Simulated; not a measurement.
# Ba2Hg: the cost of one run

Program: an electronic-structure code. Level of theory: DFT PBE, scalar-relativistic, plane waves, PAW. These are calculated values, not measurements.

1 further run of the same task is left out (it didn't finish).

**1. Starting point**

The structure is orthorhombic, space group Immm (No. 71). Conventional cell: a = 4.029 Å, b = 5.588 Å, c = 12.031 Å, α = 90.00°, β = 90.00°, γ = 90.00°. Around Ba (site symmetry mm2) lie 5 Hg at 3.98 to 4.02 Å and 7 Ba at 3.99 to 4.03 Å. Around Hg (site symmetry mmm) lie 10 Ba at 3.98 to 4.02 Å and 2 Hg at 4.03 Å.

Coordinates:

```
CELL_PARAMETERS angstrom
-2.01467 2.79408 6.01565
2.01467 -2.79408 6.01565
2.01467 2.79408 -6.01565
ATOMIC_POSITIONS crystal
Ba 0.33400 0.33400 0.00000
Ba 0.66600 0.66600 0.00000
Hg 0.00000 0.00000 0.00000
```

This is candidate A: VNi2 type (Immm, No. 71).

(A quick probe on a coarse mesh, which set the mesh and smearing, is not shown.)

**3. A loose first relaxation (candidate A)**

File input.yaml:

```yaml
crystal:
  lattice:
    - [-2.0146652079, 2.7940784771, 6.015653323]
    - [2.0146652079, -2.7940784771, 6.015653323]
    - [2.0146652079, 2.7940784771, -6.015653323]
  atoms:
    - { symbol: Ba, position: [0.334, 0.334, 0.0] }
    - { symbol: Ba, position: [0.666, 0.666, 0.0] }
    - { symbol: Hg, position: [0.0, 0.0, 0.0] }
basis:
  ecutwfc: 420
kpoints:
  mp_grid: { grid: [6, 6, 6] }
hamiltonian:
  xc: pbe
scf:
  occupations: { method: gaussian, width: 0.1 }
  lower_state_search: "off"
output:
  forces: true
  stress: true
  eigenvalues: true
relax:
  adjacent_minimum: "off"
  f_tol: 0.04
  max_steps: 70
  cell: { stress_tol: 0.4 }
```

The run is started by

```
dft run input.yaml --threads 1 --pin off --max-ram 2560MiB --backend cpu --events-out ev --progress --plain --runs-dir out
```

Q: Estimate wall time and peak memory on 1 thread of Arm Neoverse V1, shared host.

About 2.8 min, with a peak of 0.45 GiB.
